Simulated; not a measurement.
# Sc3AlN: lattice vibrations and screening, part 2 of 4

Aim: for Sc3AlN, find the equilibrium cell, compute its response, tighten the relaxation for response calculations, get the zone-centre modes and read the electric field gradients at the nuclei.

DFT PBE, scalar-relativistic, plane waves, PAW. This is a trial structure built by rule; it need not be a known or stable form of this composition.

## (3) Relaxing cell and atoms

input.yaml

```yaml
crystal:
  lattice:
    - [4.3448393361, 0.0, 0.0]
    - [0.0, 4.3448393361, 0.0]
    - [0.0, 0.0, 4.3448393361]
  atoms:
    - { symbol: Sc, position: [0.5, 0.5, 0.0] }
    - { symbol: Sc, position: [0.0, 0.5, 0.5] }
    - { symbol: Sc, position: [0.5, 0.0, 0.5] }
    - { symbol: Al, position: [0.0, 0.0, 0.0] }
    - { symbol: "N", position: [0.5, 0.5, 0.5] }
basis:
  ecutwfc: 420
kpoints:
  mp_grid: { grid: [8, 8, 8] }
hamiltonian:
  xc: pbe
scf:
  occupations: { method: gaussian, width: 0.1 }
output:
  forces: true
  stress: true
  eigenvalues: true
relax:
  adjacent_minimum: "off"
  f_tol: 0.005
  max_steps: 80
  cell: { stress_tol: 0.05 }
```

Started as:

```sh
$ dft run input.yaml --threads 2 --pin off --max-ram 7168MiB --backend cpu --events-out ev --progress --plain --runs-dir out
```

What it wrote:

```text
Warning: RAYON_NUM_THREADS=2 ignored (pool sized by the plan → 2); use --threads N
Engine: dft, aarch64-unknown-linux-gnu
Pseudopotentials: kind: paw
Pseudopotential: Sc, paw, valence charge 11, recommended cutoff 420 eV (normal), Sc.paw
Pseudopotential: Al, paw, valence charge 3, recommended cutoff 420 eV (normal), Al.paw
Pseudopotential: N, paw, valence charge 5, recommended cutoff 420 eV (normal), N.paw
Functional definition: PBE
  parameter kappa = 0.804
  parameter beta = 0.06672455060314922
  exchange = pbe_x(kappa = kappa, mu = beta*pi^2/3)
  correlation = pbe_c(beta = beta)
Crystal: 5 atoms, lattice volume = 82.020 Å³
Basis set: ecut = 420 eV, 1575 PW (Γ), exchange–correlation on 60×60×60 points (8 copies of the dense FFT grid, shifted against one another)
Bands: 26, of which v1, the nominal top of the filled ones, is band 21 counted from 1 (20 counted from 0)
Symmetry: 48 space group operations
Space group: Pm-3m (ITA 221), of the structure as read, at distance tolerance 4.3e-5 Å
k-points: 35 of 512
Non-local potential: Sc, projectors of the file, l = 0: 3, l = 1: 2, l = 2: 3, l = 3: 1
Non-local potential: Al, projectors of the file, l = 0: 2, l = 1: 2, l = 2: 1
Non-local potential: N, projectors of the file, l = 0: 2, l = 1: 2, l = 2: 1
PAW form: soft (Blöchl's): semilocal exchange-correlation on the pseudo side does not see the compensation charge
PAW one-centre angular grid: Sc, 590 points (default); XC on 64 Gauss nodes
PAW one-centre angular grid: Al, 110 points (default); XC on 64 Gauss nodes
PAW one-centre angular grid: N, 110 points (default); XC on 64 Gauss nodes
Initial density: superposition of atomic densities (neutral atoms: chi_scale 0, normalization atom), corrected by the library's trained network
Initial wavefunctions: pseudopotential atomic-orbital guess
Functional: x = pbe(κ = 0.804, μ = 0.2195149727645171), c = pbe(β = 0.06672455060314922)
SCF iter   1: F=—  HF=-7334.275304 eV  |F-HF|=—  |Δ(HF+E_count)|=         —  Δρ=1.87e-3  dr2=5.75e-3  ethr=1.77e-3  ⟨swp⟩=4.9  Hψ=3932  notcnv=0
preconditioner: auto → Kerker (q_TF=auto, 2.431 Å⁻¹)  [metal: Δε(μ)=0.014 eV  Ē_g=5.828 eV  σ=0.100 eV  W_gap=0.08  n_scr=18 (ndim 8)  ℏωp=16.9 eV  f_vac=0.000  D(μ)=2.82/eV (n_scr^D=18)]
SCF iter   2: F=—  HF=-7334.274043 eV  |F-HF|=—  |Δ(HF+E_count)|=   1.26e-3  Δρ=1.03e-3  dr2=1.78e-3  ethr=1.40e-5  ⟨swp⟩=1.0  Hψ=1191  notcnv=0
SCF iter   3: F=—  HF=-7334.273816 eV  |F-HF|=—  |Δ(HF+E_count)|=   2.27e-4  Δρ=4.24e-4  dr2=2.75e-4  ethr=4.33e-6  ⟨swp⟩=2.0  Hψ=1139  notcnv=0
SCF iter   4: F=—  HF=-7334.273756 eV  |F-HF|=—  |Δ(HF+E_count)|=   5.98e-5  Δρ=1.29e-4  dr2=1.37e-5  ethr=6.71e-7  ⟨swp⟩=2.0  Hψ=1131  notcnv=0
SCF iter   5: F=—  HF=-7334.273468 eV  |F-HF|=—  |Δ(HF+E_count)|=   2.88e-4  Δρ=3.63e-5  dr2=5.53e-7  ethr=3.34e-8  ⟨swp⟩=2.0  Hψ=1504  notcnv=0
SCF iter   6: F=-7334.273469 eV  HF=-7334.273469 eV  |F-HF|=2.04e-10  |Δ(HF+E_count)|=   3.20e-7  Δρ=5.01e-6  dr2=1.33e-8  ethr=2.44e-10  ⟨swp⟩=6.3  Hψ=3486  notcnv=0
SCF 1 converged in 6 iterations: F = -7334.273469 eV  dr2 = 1.33e-8
relax step   1: F+E_penalty+E_count = -7334.27346860 eV  Δ(F+E_penalty+E_count) = +0.000e0 eV  max|allowed force component| = 2.829e-29 eV/Å  Δτ_max = 0.0000 Å  P = +5.786 GPa  Ω = 82.020 Å³  (6 SCF iters, dr2 threshold 1.00e-7 eV, accepted)
Crystal: 5 atoms, lattice volume = 87.188 Å³
Basis set: ecut = 420 eV, 1743 PW (Γ), exchange–correlation on 60×60×60 points (8 copies of the dense FFT grid, shifted against one another)
Initial density: handed on by an earlier stage of this run
Initial wavefunctions: those handed on with the density
iter 1 solved again at ethr=1.05e-4 eV; its pass at ethr=3.10e-3 eV (dr2=4.30e-2 eV) is discarded
SCF iter   1: F=—  HF=-7334.342468 eV  |F-HF|=—  |Δ(HF+E_count)|=         —  Δρ=5.97e-3  dr2=4.32e-2  ethr=1.05e-4  ⟨swp⟩=1.0  Hψ=5175  notcnv=0
preconditioner: auto → Kerker (q_TF=auto, 2.406 Å⁻¹)  [metal: Δε(μ)=0.020 eV  Ē_g=5.608 eV  σ=0.100 eV  W_gap=0.11  n_scr=18 (ndim 8)  ℏωp=16.4 eV  f_vac=0.000  D(μ)=2.97/eV (n_scr^D=26)]
SCF iter   2: F=—  HF=-7334.334024 eV  |F-HF|=—  |Δ(HF+E_count)|=   8.44e-3  Δρ=1.36e-3  dr2=1.82e-3  ethr=1.05e-4  ⟨swp⟩=2.0  Hψ=1117  notcnv=0
SCF iter   3: F=—  HF=-7334.333771 eV  |F-HF|=—  |Δ(HF+E_count)|=   2.53e-4  Δρ=6.79e-4  dr2=7.10e-4  ethr=4.43e-6  ⟨swp⟩=2.2  Hψ=1114  notcnv=0
SCF iter   4: F=—  HF=-7334.333648 eV  |F-HF|=—  |Δ(HF+E_count)|=   1.23e-4  Δρ=3.09e-4  dr2=1.61e-4  ethr=1.73e-6  ⟨swp⟩=1.7  Hψ=937  notcnv=0
SCF iter   5: F=—  HF=-7334.333250 eV  |F-HF|=—  |Δ(HF+E_count)|=   3.99e-4  Δρ=6.25e-5  dr2=6.13e-6  ethr=3.92e-7  ⟨swp⟩=2.0  Hψ=1158  notcnv=0
SCF iter   6: F=-7334.333249 eV  HF=-7334.333249 eV  |F-HF|=3.13e-8  |Δ(HF+E_count)|=   8.93e-7  Δρ=1.12e-5  dr2=1.22e-7  ethr=1.22e-9  ⟨swp⟩=3.5  Hψ=3583  notcnv=0
SCF 2 converged in 6 iterations: F = -7334.333249 eV  dr2 = 1.22e-7
relax step   2: F+E_penalty+E_count = -7334.33324882 eV  Δ(F+E_penalty+E_count) = -5.978e-2 eV  max|allowed force component| = 8.643e-29 eV/Å  Δτ_max = 0.0000 Å  P = -1.444 GPa  Ω = 87.188 Å³  energy of the carried Pulay correction = -4.478e-3 eV  (6 SCF iters, dr2 threshold 5.00e-7 eV, accepted)
Crystal: 5 atoms, lattice volume = 86.105 Å³
iter 1 solved again at ethr=3.85e-6 eV; its pass at ethr=3.10e-3 eV (dr2=1.58e-3 eV) is discarded
SCF iter   1: F=—  HF=-7334.340104 eV  |F-HF|=—  |Δ(HF+E_count)|=         —  Δρ=1.14e-3  dr2=1.52e-3  ethr=3.85e-6  ⟨swp⟩=2.4  Hψ=4849  notcnv=0
preconditioner: auto → Kerker (q_TF=auto, 2.411 Å⁻¹)  [metal: Δε(μ)=0.013 eV  Ē_g=5.706 eV  σ=0.100 eV  W_gap=0.07  n_scr=18 (ndim 8)  ℏωp=16.5 eV  f_vac=0.000  D(μ)=2.94/eV (n_scr^D=26)]
SCF iter   2: F=—  HF=-7334.339804 eV  |F-HF|=—  |Δ(HF+E_count)|=   3.00e-4  Δρ=2.52e-4  dr2=6.02e-5  ethr=3.70e-6  ⟨swp⟩=2.0  Hψ=1120  notcnv=0
SCF iter   3: F=—  HF=-7334.339439 eV  |F-HF|=—  |Δ(HF+E_count)|=   3.65e-4  Δρ=1.29e-4  dr2=2.43e-5  ethr=1.47e-7  ⟨swp⟩=2.1  Hψ=1171  notcnv=0
SCF iter   4: F=—  HF=-7334.339435 eV  |F-HF|=—  |Δ(HF+E_count)|=   4.11e-6  Δρ=6.26e-5  dr2=5.95e-6  ethr=5.91e-8  ⟨swp⟩=1.8  Hψ=952  notcnv=0
SCF iter   5: F=-7334.339434 eV  HF=-7334.339434 eV  |F-HF|=1.64e-7  |Δ(HF+E_count)|=   1.27e-6  Δρ=1.45e-5  dr2=2.70e-7  ethr=1.22e-9  ⟨swp⟩=3.1  Hψ=3147  notcnv=0
SCF 3 converged in 5 iterations: F = -7334.339434 eV  dr2 = 2.70e-7
relax step   3: F+E_penalty+E_count = -7334.33943390 eV  Δ(F+E_penalty+E_count) = -6.185e-3 eV  max|allowed force component| = 5.480e-29 eV/Å  Δτ_max = 0.0000 Å  P = -0.102 GPa  Ω = 86.105 Å³  energy of the carried Pulay correction = -3.562e-3 eV  (5 SCF iters, dr2 threshold 5.00e-7 eV, accepted)
Crystal: 5 atoms, lattice volume = 86.024 Å³
iter 1 solved again at ethr=3.19e-8 eV; its pass at ethr=3.10e-3 eV (dr2=1.31e-5 eV) is discarded
SCF iter   1: F=—  HF=-7334.339889 eV  |F-HF|=—  |Δ(HF+E_count)|=         —  Δρ=9.85e-5  dr2=1.26e-5  ethr=3.19e-8  ⟨swp⟩=2.9  Hψ=4961  notcnv=0
preconditioner: auto → Kerker (q_TF=auto, 2.411 Å⁻¹)  [metal: Δε(μ)=0.014 eV  Ē_g=5.699 eV  σ=0.100 eV  W_gap=0.08  n_scr=18 (ndim 8)  ℏωp=16.5 eV  f_vac=0.000  D(μ)=2.94/eV (n_scr^D=26)]
SCF iter   2: F=—  HF=-7334.339528 eV  |F-HF|=—  |Δ(HF+E_count)|=   3.61e-4  Δρ=3.15e-5  dr2=8.62e-7  ethr=3.07e-8  ⟨swp⟩=2.1  Hψ=1492  notcnv=0
SCF iter   3: F=—  HF=-7334.339528 eV  |F-HF|=—  |Δ(HF+E_count)|=   1.17e-7  Δρ=1.57e-5  dr2=3.54e-7  ethr=2.10e-9  ⟨swp⟩=2.0  Hψ=1041  notcnv=0
SCF iter   4: F=—  HF=-7334.339528 eV  |F-HF|=—  |Δ(HF+E_count)|=   5.65e-8  Δρ=7.77e-6  dr2=8.57e-8  ethr=8.64e-10  ⟨swp⟩=1.3  Hψ=919  notcnv=0
SCF iter   5: F=-7334.339528 eV  HF=-7334.339528 eV  |F-HF|=2.62e-9  |Δ(HF+E_count)|=   1.76e-8  Δρ=1.98e-6  dr2=4.68e-9  ethr=6.31e-11  ⟨swp⟩=4.0  Hψ=2752  notcnv=0
SCF 4 converged in 5 iterations: F = -7334.339528 eV  dr2 = 4.68e-9
relax step   4: F+E_penalty+E_count = -7334.33952773 eV  Δ(F+E_penalty+E_count) = -9.382e-5 eV  max|allowed force component| = 1.089e-29 eV/Å  Δτ_max = 0.0000 Å  P = +0.003 GPa  Ω = 86.024 Å³  energy of the carried Pulay correction = -3.493e-3 eV  (5 SCF iters, dr2 threshold 2.59e-8 eV, accepted)
Initial wavefunctions: pseudopotential atomic-orbital guess (no wavefunctions were taken with the density)
iter 1 solved again at ethr=2.41e-8 eV; its pass at ethr=3.10e-3 eV (dr2=9.88e-6 eV) is discarded
SCF iter   1: F=—  HF=-7334.344100 eV  |F-HF|=—  |Δ(HF+E_count)|=         —  Δρ=1.66e-4  dr2=4.65e-6  ethr=2.41e-8  ⟨swp⟩=3.2  Hψ=6094  notcnv=0
SCF iter   2: F=—  HF=-7334.343751 eV  |F-HF|=—  |Δ(HF+E_count)|=   3.49e-4  Δρ=8.11e-5  dr2=1.32e-6  ethr=1.13e-8  ⟨swp⟩=2.0  Hψ=1626  notcnv=0
SCF iter   3: F=—  HF=-7334.343750 eV  |F-HF|=—  |Δ(HF+E_count)|=   1.21e-6  Δρ=3.82e-5  dr2=1.72e-7  ethr=3.21e-9  ⟨swp⟩=2.0  Hψ=1088  notcnv=0
SCF iter   4: F=—  HF=-7334.343751 eV  |F-HF|=—  |Δ(HF+E_count)|=   5.36e-7  Δρ=1.78e-6  dr2=2.03e-9  ethr=4.19e-10  ⟨swp⟩=2.0  Hψ=1187  notcnv=0
SCF iter   5: F=—  HF=-7334.343751 eV  |F-HF|=—  |Δ(HF+E_count)|=  7.69e-10  Δρ=5.85e-7  dr2=1.79e-10  ethr=4.94e-12  ⟨swp⟩=2.0  Hψ=1120  notcnv=0
SCF iter   6: F=-7334.343751 eV  HF=-7334.343751 eV  |F-HF|=1.82e-12  |Δ(HF+E_count)|=  8.91e-11  Δρ=7.19e-8  dr2=3.61e-12  ethr=1.00e-12  ⟨swp⟩=4.2  Hψ=2820  notcnv=0
SCF 5 converged in 6 iterations: F = -7334.343751 eV  dr2 = 3.61e-12
relax step   5: F+E_penalty+E_count = -7334.34375056 eV  Δ(F+E_penalty+E_count) = -4.223e-3 eV  max|allowed force component| = 1.988e-29 eV/Å  Δτ_max = 0.0000 Å  P = +0.063 GPa  Ω = 86.024 Å³  stress off target by 6.25e-2 GPa  SCF on the basis re-selected at this cell (its energy is not comparable with the rows above)  (6 SCF iters)
basis re-selected at this cell: Δ(F+E_penalty+E_count) = -4.223e-3 eV, ΔP = +0.060 GPa vs the last step (what re-selecting the basis moved, of the pressure what is left beyond the Pulay correction that the steps carried, after the strain that the cell walked since its last selection, with what the two solves' SCF thresholds leave and, on support functions, any second-order correction that the steps lacked; it is no measure of the basis error at this ecutwfc). This SCF's stress stands 6.25e-2 GPa from its target on what of the cell is left free (relax.cell.stress_tol is 5.00e-2 GPa) and its largest allowed force component is 1.99e-29 eV/Å (relax.f_tol is 5.00e-3 eV/Å): not within both, so this SCF does not close the relaxation
Crystal: 5 atoms, lattice volume = 86.072 Å³
iter 1 solved again at ethr=6.54e-9 eV; its pass at ethr=3.10e-3 eV (dr2=2.68e-6 eV) is discarded
SCF iter   1: F=—  HF=-7334.344077 eV  |F-HF|=—  |Δ(HF+E_count)|=         —  Δρ=4.82e-5  dr2=2.63e-6  ethr=6.54e-9  ⟨swp⟩=2.4  Hψ=4891  notcnv=0
preconditioner: auto → Kerker (q_TF=auto, 2.411 Å⁻¹)  [metal: Δε(μ)=0.014 eV  Ē_g=5.696 eV  σ=0.100 eV  W_gap=0.08  n_scr=18 (ndim 8)  ℏωp=16.5 eV  f_vac=0.000  D(μ)=2.94/eV (n_scr^D=26)]
SCF iter   2: F=—  HF=-7334.343720 eV  |F-HF|=—  |Δ(HF+E_count)|=   3.58e-4  Δρ=1.08e-5  dr2=1.35e-7  ethr=6.41e-9  ⟨swp⟩=2.0  Hψ=1614  notcnv=0
SCF iter   3: F=—  HF=-7334.343720 eV  |F-HF|=—  |Δ(HF+E_count)|=   1.41e-8  Δρ=6.29e-6  dr2=3.69e-8  ethr=2.38e-11  ⟨swp⟩=4.0  Hψ=2780  notcnv=0
SCF iter   4: F=-7334.343720 eV  HF=-7334.343720 eV  |F-HF|=1.27e-9  |Δ(HF+E_count)|=   5.09e-9  Δρ=1.18e-6  dr2=2.06e-9  ethr=2.38e-11  ⟨swp⟩=3.0  Hψ=3009  notcnv=0
SCF 6 converged in 4 iterations: F = -7334.343720 eV  dr2 = 2.06e-9
relax step   6: F+E_penalty+E_count = -7334.34371972 eV  Δ(F+E_penalty+E_count) = +3.085e-5 eV  max|allowed force component| = 1.569e-29 eV/Å  Δτ_max = 0.0000 Å  P = +0.001 GPa  Ω = 86.072 Å³  energy of the carried Pulay correction = -4.043e-5 eV  (4 SCF iters, dr2 threshold 9.78e-9 eV, accepted)
iter 1 solved again at ethr=8.01e-9 eV; its pass at ethr=3.10e-3 eV (dr2=3.29e-6 eV) is discarded
SCF iter   1: F=—  HF=-7334.344110 eV  |F-HF|=—  |Δ(HF+E_count)|=         —  Δρ=1.29e-5  dr2=7.81e-8  ethr=8.01e-9  ⟨swp⟩=3.6  Hψ=6446  notcnv=0
preconditioner: auto → Kerker (q_TF=auto, 2.411 Å⁻¹)  [metal: Δε(μ)=0.014 eV  Ē_g=5.697 eV  σ=0.100 eV  W_gap=0.08  n_scr=18 (ndim 8)  ℏωp=16.5 eV  f_vac=0.000  D(μ)=2.94/eV (n_scr^D=26)]
SCF iter   2: F=—  HF=-7334.343754 eV  |F-HF|=—  |Δ(HF+E_count)|=   3.57e-4  Δρ=8.18e-6  dr2=5.83e-8  ethr=1.90e-10  ⟨swp⟩=3.3  Hψ=2081  notcnv=0
SCF iter   3: F=—  HF=-7334.343754 eV  |F-HF|=—  |Δ(HF+E_count)|=   4.29e-9  Δρ=4.49e-6  dr2=1.43e-8  ethr=1.42e-10  ⟨swp⟩=2.0  Hψ=1022  notcnv=0
SCF iter   4: F=—  HF=-7334.343754 eV  |F-HF|=—  |Δ(HF+E_count)|=  8.09e-10  Δρ=2.60e-6  dr2=3.88e-9  ethr=3.49e-11  ⟨swp⟩=2.0  Hψ=1017  notcnv=0
SCF iter   5: F=-7334.343754 eV  HF=-7334.343754 eV  |F-HF|=8.19e-12  |Δ(HF+E_count)|=   1.26e-9  Δρ=2.36e-7  dr2=2.54e-11  ethr=1.00e-12  ⟨swp⟩=3.2  Hψ=3738  notcnv=0
SCF 7 converged in 5 iterations: F = -7334.343754 eV  dr2 = 2.54e-11
relax step   7: F+E_penalty+E_count = -7334.34375367 eV  Δ(F+E_penalty+E_count) = -3.396e-5 eV  max|allowed force component| = 9.223e-30 eV/Å  Δτ_max = 0.0000 Å  P = +0.001 GPa  Ω = 86.072 Å³  stress off target by 1.21e-3 GPa  SCF on the basis re-selected at this cell (its energy is not comparable with the rows above)  (5 SCF iters)
basis re-selected at this cell: Δ(F+E_penalty+E_count) = -3.396e-5 eV, ΔP = +0.000 GPa vs the last step (what re-selecting the basis moved, of the pressure what is left beyond the Pulay correction that the steps carried, after the strain that the cell walked since its last selection, with what the two solves' SCF thresholds leave and, on support functions, any second-order correction that the steps lacked; it is no measure of the basis error at this ecutwfc). This SCF's stress stands 1.21e-3 GPa from its target on what of the cell is left free (relax.cell.stress_tol is 5.00e-2 GPa) and its largest allowed force component is 9.22e-30 eV/Å (relax.f_tol is 5.00e-3 eV/Å): within both
SCF converged after 5 iterations
Free energy (F): -7334.343754 eV
Harris-Foulkes:  -7334.343754 eV  (|F-HF|=8.19e-12)
Internal energy: -7334.329035 eV  (E = F + TS)
E sigma→0 (E₀):  -7334.336394 eV
Entropy (-TS):   -0.014719 eV (-2.944 meV/atom)
Fermi energy:    10.558739 eV
--- Per-component energies (eV) ---
  E_band       = -443.222972
  E_kinetic    = 941.339650
  E_local      = -2972.598669  (includes V_loc(G=0)·N_el)
  E_nonlocal   = 302.475078
  E_hartree    = 1076.477095
  E_xc         = -415.855881
  E_vxc        = -496.954195  (∫ρ·V_xc dr)
  E_paw        = -3460.794178  (= ΣΔE_a)
  E_vpaw       = -370.439182  (= ΣTr[D̂ρ^β])
  E_aug_tail   = 0.000113  (compensation charges beyond the density's cutoff)
  E_ewald      = -2805.372244
  E_smearing   = -0.014719  (= −TS)
  E_closure    = -0.000000  (closes the sum)
  Σ components = -7334.343754   (vs F -7334.343754, Δ=0.00e0)
--- Forces (eV/Å), atoms counted from 1 ---
  atom   1  Sc     0.00000000    -0.00000000     0.00000000
  atom   2  Sc     0.00000000    -0.00000000    -0.00000000
  atom   3  Sc    -0.00000000    -0.00000000     0.00000000
  atom   4  Al    -0.00000000     0.00000000    -0.00000000
  atom   5  N      0.00000000    -0.00000000     0.00000000
  max |Σ_I F_I| component: 1.70e-29 eV/Å
--- Stress (GPa, compression-positive) ---
        0.001211      -0.000000       0.000000
       -0.000000       0.001211       0.000000
        0.000000       0.000000       0.001211
  P = ⅓ Tr σ = 0.0012 GPa (0.012 kbar)
--- Band table (eV; the first three rows and the last of 35) ---
  k-point 0: bands = ["-38.8961", "-38.7850", "-38.7850", "-17.7392", "-17.7392", "-17.7392", "-17.4598", "-17.4598", "-17.4598", "-17.3058", "-17.3058", "-17.3058", "-4.4025", "3.9749", "7.5445", "7.5445", "7.5445", "9.4505", "9.4505", "9.9318", "9.9318", "9.9318", "11.9882", "11.9882", "11.9882", "12.8194"]
  k-point 1: bands = ["-38.8923", "-38.7887", "-38.7849", "-17.7297", "-17.7297", "-17.7267", "-17.4629", "-17.4629", "-17.4611", "-17.3269", "-17.3125", "-17.3125", "-4.3361", "4.0688", "7.2587", "7.4867", "7.4867", "9.2723", "9.5778", "9.8891", "9.8891", "9.9879", "11.7344", "12.0086", "12.0086", "12.7195"]
  k-point 2: bands = ["-38.8819", "-38.7990", "-38.7848", "-17.7043", "-17.7043", "-17.6897", "-17.4728", "-17.4728", "-17.4641", "-17.3847", "-17.3287", "-17.3287", "-4.1700", "4.3083", "6.7100", "7.3581", "7.3581", "8.6153", "9.7722", "9.7722", "9.9305", "10.1404", "11.6479", "12.2196", "12.2196", "12.4633"]
  k-point 34: bands = ["-38.8210", "-38.8210", "-38.8210", "-18.0508", "-17.6837", "-17.6837", "-17.6837", "-17.3251", "-17.3251", "-17.3251", "-17.2850", "-17.2850", "-2.9660", "5.2075", "5.2075", "5.2075", "5.7563", "9.2816", "9.2816", "9.2816", "11.0232", "11.0232", "11.0232", "11.9137", "11.9137", "11.9137"]
--- Relaxed structure (5 steps of the walk, 5 accepted, 2 SCFs on fresh bases) ---
  F+E_penalty+E_count = -7334.34375367 eV   max|allowed force component| = 9.223e-30 eV/Å   (the final SCF, on the basis selected at the relaxed cell)
  cell:  # Å, volume = 86.0719 Å³
    - [4.415235361320406, -1.0813294166924167e-33, 3.831798118520438e-34]
    - [-1.3381200759440483e-33, 4.415235361320406, -1.2839532962581572e-34]
    - [3.831798118520438e-34, -1.2839532962581572e-34, 4.415235361320406]
  atoms:
    - { symbol: Sc, position: [0.5, 0.5, -4.6173790795078123e-38] }
    - { symbol: Sc, position: [-3.6939032637477834e-36, 0.5, 0.5] }
    - { symbol: Sc, position: [0.5, 3.416860518454589e-36, 0.5] }
    - { symbol: Al, position: [1.846951631693169e-36, -5.079116986724911e-37, -1.6622564686022318e-36] }
    - { symbol: N, position: [0.5, 0.5, 0.5] }
```

It took 17 s on 2 threads of Arm Neoverse V2, shared host; peak memory 0.39 GiB.

Relaxation path:

| step | E - E(step 1) (eV/cell) | largest force component (eV/Å) | pressure (GPa) | volume (Å³) |
| --- | --- | --- | --- | --- |
| 1 | 0.0000 | 0.0000 | 5.79 | 82.02 |
| 2 | -0.0598 | 0.0000 | -1.44 | 87.19 |
| 3 | -0.0660 | 0.0000 | -0.10 | 86.10 |
| 4 | -0.0661 | 0.0000 | 0.00 | 86.02 |
| 5 | -0.0703 | 0.0000 | 0.06 | 86.02 |
| 6 | -0.0703 | 0.0000 | 0.00 | 86.07 |
| 7 | -0.0703 | 0.0000 | 0.00 | 86.07 |

Step 1 is the start. Steps 5, 7 each repeat the geometry before them on a plane-wave basis chosen anew, so the energy can jump there without any move.

|  | before | after | change |
| --- | --- | --- | --- |
| a (Å) | 4.345 | 4.415 | +1.6 % |
| b (Å) | 4.345 | 4.415 | +1.6 % |
| c (Å) | 4.345 | 4.415 | +1.6 % |
| volume (Å³/atom) | 16.40 | 17.21 | +4.9 % |
| shortest distance (Å) | 2.172 | 2.208 | +1.6 % |
| space group (0.01 Å) | Pm-3m | Pm-3m | same |

The run keeps the 48 symmetry operations of the start, so it could not have lowered the symmetry.

## (4) Changed: mp_grid.grid [12, 12, 12], mixing.algorithm msr1, mixing.beta 0.05, mixing.ndim 4

input.yaml

```yaml
crystal:
  lattice:
    - [4.4152353613, 0.0, 0.0]
    - [0.0, 4.4152353613, 0.0]
    - [0.0, 0.0, 4.4152353613]
  atoms:
    - { symbol: Sc, position: [0.5, 0.5, 0.0] }
    - { symbol: Sc, position: [0.0, 0.5, 0.5] }
    - { symbol: Sc, position: [0.5, 0.0, 0.5] }
    - { symbol: Al, position: [0.0, 0.0, 0.0] }
    - { symbol: "N", position: [0.5, 0.5, 0.5] }
basis:
  ecutwfc: 420
kpoints:
  mp_grid: { grid: [12, 12, 12] }
hamiltonian:
  xc: pbe
scf:
  occupations: { method: gaussian, width: 0.1 }
  mixing: { algorithm: msr1, beta: 0.05, ndim: 4 }
output:
  forces: true
  eigenvalues: true
  stress: true
```

Started as:

```sh
$ dft run input.yaml --threads 2 --pin off --max-ram 7168MiB --backend cpu --events-out ev --progress --plain --runs-dir out
```

What it wrote (excerpt; [...] marks lines left out):

```text
Warning: RAYON_NUM_THREADS=2 ignored (pool sized by the plan → 2); use --threads N
[...]
[... 5 set-up lines as earlier in the session ...]
[...]
Crystal: 5 atoms, lattice volume = 86.072 Å³
[...]
  atom   2  Sc     0.00000000     0.00000000     0.00000000
  atom   3  Sc     0.00000000    -0.00000000     0.00000000
  atom   4  Al    -0.00000000    -0.00000000     0.00000000
  atom   5  N      0.00000000    -0.00000000    -0.00000000
[...]
--- Stress (GPa, compression-positive) ---
       -0.007485       0.000000      -0.000000
        0.000000      -0.007485       0.000000
        0.000000       0.000000      -0.007485
  P = ⅓ Tr σ = -0.0075 GPa (-0.075 kbar)
--- Band table (eV; the first three rows and the last of 84) ---
[... band rows left out ...]
[...]
```

Run time: 6.5 s. Hardware: 2 threads of Arm Neoverse V2, shared host; peak memory 0.44 GiB.

| run | ending | energy change | pressure (GPa) | gap (eV) | force (eV/Å) | cycles | time |
| --- | --- | --- | --- | --- | --- | --- | --- |
| step 3 | converged | 0 | 0.0 | 0.00 | 0.00 | - | 17 s |
| variant | converged | -0.3 meV/atom | 0.0 | 0.00 | 0.00 | 7 | 6.5 s |

Changing the k-point mesh and mixing leaves the energy as it was (-0.3 meV/atom).

It is a trial structure (swap of In by Al in Sc3InN), so another structure or a mixture of phases may lie lower.

[end of part 2 of 4]
